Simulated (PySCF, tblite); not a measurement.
# C4H12GaNO: geometry, infrared bands and NMR shifts

Aim: predict the infrared bands and NMR shifts of C4H12GaNO (`C=[C](OC)[Ga@H-]([CH3])[NH3+]`).

The runs use tblite 0.8.0 and PySCF 2.14.0, with density-fitted response routines of our own; the level of theory stands in each step. All values are computed, except where a source is named. Atoms are numbered from 0 throughout.

## Step 1: Starting geometry

19 atoms, charge 0, multiplicity 1; geometry from: force field or distance geometry start.

Bonds of the start (Å): C0–C1 1.33, C1–O2 1.38, O2–C3 1.42, C1–Ga4 1.96, Ga4–C5 2.00, Ga4–N6 1.90, C0–H7 1.09, C0–H8 1.09, C3–H9 1.13, C3–H10 1.11, C3–H11 1.11, Ga4–H12 1.61, C5–H13 1.11, C5–H14 1.11, C5–H15 1.10, N6–H16 1.04, N6–H17 1.05, N6–H18 1.06.

## Step 2: Optimising the geometry with GFN2-xTB

The job: settings as JSON, then the geometry in Å.

```
{"job": {"kind": "relax", "xc": "GFN2-xTB", "basis": "xTB"}, "charge": 0, "multiplicity": 1}
C      0.954800    -1.604600    -0.270500
C      0.790600    -0.458400     0.386000
O      1.924600     0.270200     0.665800
C      2.862400     0.686800    -0.317300
Ga    -1.033300     0.028300     0.928300
C     -2.400400    -1.236400     0.187100
N     -1.327200     1.832100     0.404500
H      1.975100    -1.858300    -0.551000
H      0.101700    -2.234400    -0.510800
H      3.652900     1.265600     0.242500
H      3.337600    -0.172400    -0.832000
H      2.385100     1.364400    -1.060500
H     -1.146800    -0.051200     2.535900
H     -2.432000    -2.123600     0.851700
H     -3.389300    -0.735800     0.139400
H     -2.088300    -1.531500    -0.827800
H     -0.475700     2.304500     0.036400
H     -2.060600     1.907300    -0.340300
H     -1.640900     2.356700     1.275500
```

The run is started by

```
> OMP_NUM_THREADS=1 python probes_run.py task.json out
```

This one command runs all jobs of the session in turn.

The log of the run:

```text
step      E/eV     max force
  0    -619.34118    2.785
  1    -619.62935    1.920
  2    -619.81404    0.918
  3    -619.89476    0.677
  4    -619.97553    0.719
  5    -620.02558    0.528
  6    -620.07132    0.485
  7    -620.11025    0.552
  8    -620.13961    0.420
  9    -620.15654    0.291
 10    -620.17257    0.274
 11    -620.18875    0.335
 12    -620.20412    0.446
 13    -620.22040    0.409
 14    -620.23769    0.322
 15    -620.25425    0.303
 16    -620.27079    0.362
 17    -620.28949    0.490
 18    -620.30619    0.414
 19    -620.31640    0.223
 20    -620.32436    0.211
 21    -620.33440    0.247
 22    -620.34579    0.363
 23    -620.35746    0.380
 24    -620.36792    0.256
 25    -620.37712    0.226
 26    -620.38528    0.304
 27    -620.39477    0.266
 28    -620.40456    0.243
 29    -620.41409    0.198
 30    -620.41964    0.192
 31    -620.42534    0.166
 32    -620.42900    0.142
 33    -620.43266    0.166
 34    -620.43651    0.220
 35    -620.44224    0.203
 36    -620.44867    0.220
 37    -620.45463    0.247
 38    -620.46115    0.234
 39    -620.46902    0.255
 40    -620.47776    0.289
 41    -620.48590    0.284
 42    -620.49148    0.196
 43    -620.49483    0.250
 44    -620.50088    0.199
 45    -620.50702    0.148
 46    -620.51240    0.151
 47    -620.51723    0.151
 48    -620.52097    0.132
 49    -620.52430    0.139
 50    -620.52765    0.126
 51    -620.53112    0.118
 52    -620.53315    0.257
 53    -620.53706    0.156
 54    -620.54068    0.129
 55    -620.54869    0.195
 56    -620.55328    0.211
 57    -620.56020    0.176
 58    -620.56441    0.127
 59    -620.56682    0.077
 60    -620.56773    0.087
 61    -620.56840    0.056
 62    -620.56899    0.065
 63    -620.56995    0.068
 64    -620.57054    0.068
 65    -620.57139    0.059
 66    -620.57218    0.071
 67    -620.57325    0.102
 68    -620.57423    0.083
 69    -620.57480    0.045
 70    -620.57505    0.032
 71    -620.57523    0.041
 72    -620.57552    0.049
 73    -620.57594    0.064
 74    -620.57637    0.062
 75    -620.57669    0.049
 76    -620.57693    0.048
 77    -620.57718    0.042
 78    -620.57747    0.057
 79    -620.57774    0.050
 80    -620.57791    0.027
 81    -620.57801    0.024
 82    -620.57810    0.033
 83    -620.57824    0.051
 84    -620.57842    0.056
 85    -620.57862    0.043
 86    -620.57883    0.034
 87    -620.57908    0.038
 88    -620.57944    0.062
 89    -620.57990    0.076
 90    -620.58030    0.058
 91    -620.58054    0.029
 92    -620.58068    0.024
 93    -620.58082    0.033
 94    -620.58103    0.046
 95    -620.58131    0.046
 96    -620.58167    0.049
 97    -620.58204    0.052
 98    -620.58250    0.053
 99    -620.58290    0.044
100    -620.58318    0.025
101    -620.58327    0.026
102    -620.58336    0.022
103    -620.58345    0.024
104    -620.58356    0.025
105    -620.58365    0.023
106    -620.58377    0.030
107    -620.58393    0.030
108    -620.58414    0.044
109    -620.58435    0.025
110    -620.58453    0.033
111    -620.58463    0.018
112    -620.58470    0.020
113    -620.58475    0.021
114    -620.58479    0.021
115    -620.58484    0.019
116    -620.58493    0.023
117    -620.58503    0.022
118    -620.58512    0.022
119    -620.58522    0.024
120    -620.58534    0.028
121    -620.58550    0.029
122    -620.58563    0.022
123    -620.58571    0.014
124    -620.58574    0.015
125    -620.58578    0.016
126    -620.58585    0.018
127    -620.58595    0.019
128    -620.58607    0.020
129    -620.58619    0.023
130    -620.58630    0.018
131    -620.58641    0.018
132    -620.58650    0.016
133    -620.58658    0.013
134    -620.58662    0.011
135    -620.58665    0.010
```

Relaxation path: (not every step is listed)

```
step  energy from step 0 (eV)  largest force (eV/Å)
   0                   0.0000                2.7854
   1                  -0.2882                1.9197
   2                  -0.4729                0.9180
   3                  -0.5536                0.6771
   4                  -0.6344                0.7192
   5                  -0.6844                0.5275
   6                  -0.7301                0.4855
   7                  -0.7691                0.5516
   8                  -0.7984                0.4198
  20                  -0.9832                0.2107
  32                  -1.0878                0.1418
  44                  -1.1597                0.1994
  56                  -1.2121                0.2111
  68                  -1.2330                0.0830
  80                  -1.2367                0.0266
  92                  -1.2395                0.0244
 104                  -1.2424                0.0247
 116                  -1.2437                0.0235
 128                  -1.2449                0.0205
 130                  -1.2451                0.0179
 131                  -1.2452                0.0182
 132                  -1.2453                0.0163
 133                  -1.2454                0.0127
 134                  -1.2454                0.0107
 135                  -1.2455                0.0099
```

Close pairs (by a distance rule), those that changed most:

```
   bond  before (Å)  after (Å)  change (Å)
 Ga4–N6       1.901      2.179      +0.278
Ga4–H12       1.614      1.566      -0.048
 C1–Ga4       1.964      2.011      +0.047
 N6–H18       1.064      1.017      -0.047
  C3–H9       1.128      1.090      -0.039
 N6–H17       1.048      1.018      -0.030
 N6–H16       1.041      1.019      -0.022
 Ga4–C5       2.004      2.023      +0.018
```

The final coordinates are the input of the step that follows.

## Step 3: Infrared spectrum with GFN2-xTB

The job: settings as JSON, then the geometry in Å.

```
{"job": {"kind": "ir", "xc": "GFN2-xTB", "basis": "xTB"}, "charge": 0, "multiplicity": 1}
C      1.282659    -1.582442    -0.743918
C      0.761294    -0.594394    -0.025845
O      1.428039     0.576664     0.314094
C      2.786082     0.708213    -0.045402
Ga    -0.957747    -0.289287     0.973005
C     -2.708026    -1.181128     0.490342
N     -1.279461     1.754274     0.287792
H      2.279781    -1.593640    -1.161337
H      0.672046    -2.447792    -0.945115
H      3.128327     1.656269     0.369088
H      3.384431    -0.107279     0.371578
H      2.904228     0.722044    -1.134670
H     -0.675479     0.166975     2.444211
H     -2.750836    -2.232107     0.787483
H     -3.561338    -0.686806     0.964159
H     -2.871298    -1.153795    -0.592656
H     -0.364693     2.167608     0.461624
H     -1.494873     1.860693    -0.700943
H     -1.972941     2.265183     0.829321
```

The log of the run:

```text
mode    cm-1     km/mol
  1      38.3      1.86
  2      73.5      1.13
  3      82.6      4.44
  4      91.6      0.67
  5     114.8      3.27
  6     115.4      8.18
  7     133.6      7.38
  8     146.3      5.04
  9     221.8      0.26
 10     274.2     39.36
 11     284.7     16.05
 12     316.0      4.63
 13     330.8      6.16
 14     367.2     41.27
 15     407.6     70.56
 16     513.8     44.26
 17     543.9    175.87
 18     567.0     54.25
 19     617.7    143.73
 20     625.4     67.22
 21     674.8    281.23
 22     721.8     14.50
 23     828.0     35.85
 24     888.5     75.29
 25    1024.2     34.40
 26    1119.2     31.79
 27    1121.5     49.42
 28    1159.2      7.69
 29    1196.4    260.21
 30    1304.8      1.68
 31    1386.7      3.26
 32    1406.8      3.97
 33    1460.1      3.36
 34    1469.4      1.98
 35    1473.0      2.17
 36    1480.9     27.41
 37    1487.4     36.68
 38    1489.9      8.16
 39    1633.5    507.32
 40    1653.9     49.99
 41    2916.6     45.90
 42    2923.5     44.95
 43    2933.8     53.43
 44    2949.4     29.17
 45    2952.8     27.35
 46    3008.7     29.37
 47    3046.2     81.83
 48    3094.3     33.23
 49    3353.3     31.53
 50    3374.4     17.11
 51    3384.7      6.27
```

Which atoms move in the most intense modes:

```
cm⁻¹  km/mol                                  atoms
 408    70.6            H18 35 %, H16 28 %, N6 13 %
 544   175.9           H12 49 %, H15 17 %, H14 13 %
 618   143.7  H13 29 %, H12 15 %, C5 12 %, H14 10 %
 675   281.2  H12 39 %, H15 23 %, H14 18 %, C5 13 %
 888    75.3     O2 28 %, C1 18 %, H8 15 %, C0 12 %
1196   260.2  H16 31 %, H18 27 %, H17 27 %, N6 16 %
1634   507.3                               H12 98 %
3046    81.8                                H7 89 %
```

## Step 4: Nuclear shieldings: PBE0/pcSseg-1

The job, as its differences from that of step 3:

```diff
@@ -1,2 +1,2 @@
-{"job": {"kind": "ir", "xc": "GFN2-xTB", "basis": "xTB"}, "charge": 0, "multiplicity": 1}
+{"job": {"kind": "nmr", "xc": "PBE0", "basis": "pcSseg-1"}, "charge": 0, "multiplicity": 1}
 C      1.282659    -1.582442    -0.743918
```

Method: GIAO PBE0/pcSseg-1 NMR shielding, non-relativistic, gas phase.

The log of the run:

```text
coarse grid: 68104 points
cycle   1  E = -2213.4877883336  dE = -9.565e-02  |g| = 1.096e+00  |ddm| = 3.828e+00
cycle   2  E = -2213.4092873175  dE =  7.850e-02  |g| = 1.298e+00  |ddm| = 1.373e+00
cycle   3  E = -2213.6254150560  dE = -2.161e-01  |g| = 1.473e-01  |ddm| = 8.616e-01
cycle   4  E = -2213.6281650988  dE = -2.750e-03  |g| = 7.849e-02  |ddm| = 1.376e-01
cycle   5  E = -2213.6293015095  dE = -1.136e-03  |g| = 1.470e-02  |ddm| = 6.394e-02
cycle   6  E = -2213.6293480260  dE = -4.652e-05  |g| = 5.202e-03  |ddm| = 1.846e-02
cycle   7  E = -2213.6293547279  dE = -6.702e-06  |g| = 1.162e-03  |ddm| = 5.100e-03
final grid: 144792 points
cycle   8  E = -2213.6293689103  dE =  2.664e-07  |g| = 1.718e-03  |ddm| = 2.787e-03
cycle   9  E = -2213.6293677796  dE =  1.131e-06  |g| = 2.779e-03  |ddm| = 3.129e-03
cycle  10  E = -2213.6293695557  dE = -1.776e-06  |g| = 2.518e-04  |ddm| = 2.091e-03
cycle  11  E = -2213.6293695689  dE = -1.315e-08  |g| = 4.079e-05  |ddm| = 2.247e-04
cycle  12  E = -2213.6293695692  dE = -3.101e-10  |g| = 7.592e-06  |ddm| = 3.433e-05
converged SCF energy = -2213.6293695692

GIAO shielding tensors (ppm)
atom      isotropic    diamagn.    paramagn.     s11        s22        s33       span
  0 C       92.813     258.058    -165.245     -6.753    115.601    169.590    176.343
  1 C       -0.104     260.691    -260.795   -108.331      9.371     98.649    206.980
  2 O      205.257     403.127    -197.871     83.363    232.729    299.678    216.316
  3 C      132.289     243.766    -111.477     98.779    118.258    179.830     81.050
  4 Ga    1459.473    2638.373   -1178.900   1379.288   1394.029   1605.101    225.813
  5 C      195.523     252.168     -56.645    190.733    196.258    199.579      8.846
  6 N      238.114     318.869     -80.755    224.656    241.828    247.859     23.203
  7 H       26.982      32.325      -5.343     23.766     24.949     32.231      8.466
  8 H       27.241      32.924      -5.683     24.594     26.227     30.903      6.310
  9 H       27.848      28.973      -1.125     23.679     26.260     33.605      9.927
 10 H       28.225      29.062      -0.837     25.091     25.425     34.159      9.068
 11 H       28.174      30.090      -1.916     24.989     25.398     34.135      9.146
 12 H       27.110      30.155      -3.045     21.542     22.387     37.402     15.860
 13 H       31.808      29.974       1.835     26.894     28.361     40.170     13.276
 14 H       31.939      29.617       2.323     26.934     29.185     39.698     12.764
 15 H       31.928      32.027      -0.098     27.211     29.453     39.122     11.911
 16 H       28.752      32.614      -3.862     20.388     27.154     38.713     18.325
 17 H       30.174      32.069      -1.895     24.672     25.782     40.069     15.397
 18 H       30.135      29.982       0.153     23.839     25.579     40.986     17.147
```

Run time: 70 s. Hardware: 1 thread of Arm Neoverse N1, shared host; peak memory 1 GiB.

Shifts follow as δ = σ(reference) − σ, with reference shieldings (ppm) from runs at the same level and on the same kind of geometry: 1H TMS 31.72, 13C TMS 186.9, 15N NH3 267.7, 17O H2O 336.1. The references are single molecules in the gas phase, so shifts against H2O, NH3, PH3, H3PO4 or CFCl3 are not on the usual liquid scales and can be off by tens of ppm. Atoms listed in one row are averaged.

```
        atoms                                                  environment  σ (ppm)  δ (ppm)
           C1                                 alkene carbon bearing oxygen     -0.1    187.0
           C0                β carbon of an enol-ether or enamine type C=C     92.8     94.1
           C3                                    methyl carbon bonded to O    132.3     54.6
           C5                                   methyl carbon bonded to Ga    195.5     -8.6
           H7  hydrogen on a β carbon of an enol-ether or enamine type C=C    26.98     4.73
          H12                            hydrogen on a Ga bonded to 2 C, N    27.11     4.61
           H8  hydrogen on a β carbon of an enol-ether or enamine type C=C    27.24     4.48
 H9, H10, H11                      hydrogen on a methyl carbon bonded to O    28.08     3.63
H16, H17, H18               hydrogen on a donor nitrogen of a Lewis adduct    29.69     2.03
H13, H14, H15                     hydrogen on a methyl carbon bonded to Ga    31.89    -0.17
           O2                                                 ether oxygen    205.3    130.8
          Ga4                                       Ga bonded to 2 C, N, H     1459        –
           N6                             donor nitrogen of a Lewis adduct    238.1     29.6
```

Charges from the same density, by scheme (e):

```
atoms  Mulliken    IAO  Hirshfeld  ESP fit
   C0     -0.23  -0.42      -0.17    -0.58
   C1     -0.22  -0.07      -0.07    -0.07
   O2     -0.54  -0.34      -0.12    -0.11
   C3     -0.03  -0.21      -0.04    -0.35
  Ga4      0.81   0.58       0.33     0.66
   C5     -0.68  -0.73      -0.27    -0.68
   N6     -0.50  -0.59      -0.17    -0.59
```

Mayer bond orders: C0–C1 1.87, C1–O2 0.91, O2–C3 0.91, C1–Ga4 0.66, Ga4–C5 0.87, Ga4–N6 0.30.

## Step 5: What came out

| quantity | value |
| --- | --- |
| strongest single infrared mode (GFN2-xTB) | 1634 cm⁻¹, 507 km/mol |
| zero-point energy (GFN2-xTB) | 92.6 kcal/mol |
| 13C shifts against TMS (PBE0/pcSseg-1) | 187.0, 94.1, 54.6, -8.6 ppm |
| 1H shifts against TMS (PBE0/pcSseg-1, means over atoms taken as alike) | 4.73, 4.61, 4.48, 3.63, 2.03, -0.17 ppm |
| 17O shifts against H2O (PBE0/pcSseg-1) | 130.8 ppm |
| 15N shifts against NH3 (PBE0/pcSseg-1) | 29.6 ppm |
| shieldings of Ga (PBE0/pcSseg-1) | Ga4 1459.5 ppm |

Over 135 steps the energy fell by 1.245 eV; of the close pairs, Ga4–N6 changed most, 1.901 to 2.179 Å. No mode is imaginary among the 51: a minimum at this level. The strongest single mode, at 1634 cm⁻¹, moves mainly H12. Unscaled tight-binding wavenumbers are off by several per cent, some by more. Its intensities can rank the bands wrongly. C1 (alkene carbon bearing oxygen) lies farthest downfield among carbon, at 187.0 ppm; an sp2 carbon further deshielded by the attached heteroatom. Spin-orbit coupling is left out, which matters for shieldings and couplings at and beside the heavy atoms.
